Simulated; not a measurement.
**H3NSSi: interaction energy of a dimer with the counterpoise correction in Python**

The task is the interaction energy of a dimer with the counterpoise correction, for H3NSSi.

Computed with an electronic-structure code through its Python package. Level of theory: MP2/cc-pVDZ.

## Step 1: The system

Bond lengths: N1–Si2 1.641 Å, Si2–S3 2.112 Å, N1–H4 1.054 Å, N1–H5 1.028 Å, S3–H6 1.354 Å. Angles: N1–Si2–S3 101.7°, Si2–N1–H4 109.6°, Si2–N1–H5 113.9°, H4–N1–H5 99.8°, Si2–S3–H6 98.5°.

No structure file is read: the coordinates are typed or built in the script.

## Step 2: The code

dimer.py reads:

```python
"""Binding of a H3NSSi dimer at a trial geometry."""

import dft as az

BASIS_SET = "cc-pVDZ"
LEVEL = "MP2"

FIRST = [
    ("N", (-1.14, 0.0461, -0.749)),
    ("Si", (-0.3029, -0.9637, 0.2367)),
    ("S", (1.3559, 0.232, 0.7652)),
    ("H", (-1.3224, 0.9564, -0.249)),
    ("H", (-0.5958, 0.3919, -1.5502)),
    ("H", (2.0054, -0.6625, 1.5463)),
]
SECOND = [
    ("N", (3.9536, -1.4547, 3.3767)),
    ("Si", (3.2962, -2.4212, 4.5281)),
    ("S", (3.5819, -4.3391, 3.691)),
    ("H", (4.9403, -1.7672, 3.1748)),
    ("H", (3.5372, -1.5753, 2.4441)),
    ("H", (3.0004, -5.072, 4.6693)),
]

def energy(atoms, ghosts=()):
    molecule = az.Crystal.molecule()
    for symbol, xyz in atoms:
        molecule = molecule.atom(symbol, xyz)
    calc = (
        molecule.calculation()
        .basis(gaussian=BASIS_SET)
        .correlation(LEVEL)
    )
    deck = calc.input()
    if ghosts:
        deck = deck.set(az.key.basis.gaussian.ghost_atoms, [{"symbol": s, "position_ang": list(xyz)} for s, xyz in ghosts])
    return az.Session.from_dict(deck).plan().execute().report["free_energy_ev"]


def main() -> None:
    # monomers in their own basis and in the basis of the dimer
    both = energy(FIRST + SECOND)
    alone = energy(FIRST) + energy(SECOND)
    ghosted = energy(FIRST, SECOND) + energy(SECOND, FIRST)
    print(f"dimer {both:.6f} eV")
    print(f"interaction, uncorrected   {96.485332 * (both - alone):8.3f} kJ/mol")
    print(f"interaction, counterpoise  {96.485332 * (both - ghosted):8.3f} kJ/mol")
    print(f"basis-set superposition    {96.485332 * (alone - ghosted):8.3f} kJ/mol")


if __name__ == "__main__":
    main()
```

## Step 3: Launch

Started as:

```console
> python dimer.py
```

Log:

```text
dimer -40438.452537 eV
interaction, uncorrected      1.326 kJ/mol
interaction, counterpoise     4.564 kJ/mol
basis-set superposition       3.238 kJ/mol
```

Run time: 12 s. Hardware: 1 thread of Arm Neoverse V2, shared host; peak memory 0.39 GiB.

Lines on the test bed's own set-up are left out of the output.

## Step 4: Run by run

One row for each of the 5 runs:

| run | system | ghost atoms | energy (eV) | iterations in all | CPU time (s) |
| --- | --- | --- | --- | --- | --- |
| 1 | H6N2S2Si2 | not set | -40438.4525 | 21 | 6 |
| 2 | H3NSSi | not set | -20219.2332 | 15 | 0.62 |
| 3 | H3NSSi | not set | -20219.2331 | 15 | 0.62 |
| 4 | H3NSSi | a list of 6 | -20219.2460 | 19 | 2.4 |
| 5 | H3NSSi | a list of 6 | -20219.2538 | 18 | 2.4 |

Totals carry meaning only in balanced differences at one level of theory.

## Step 5: Results

| quantity | value |
| --- | --- |
| interaction energy, uncorrected | 1.326 kJ/mol |
| interaction energy, counterpoise | 4.564 kJ/mol |
| runs compared | 5 |

What this shows: The pair is unbound at this geometry and level. Uncorrected it is 1.326 kJ/mol, with the counterpoise correction 4.564 kJ/mol; the difference, 3.24 kJ/mol, is the superposition error. The pose is repulsive. The dimer is a generated trial pose of unrelaxed monomers, not a minimum, so the figure is no binding energy, and the basis set is small.
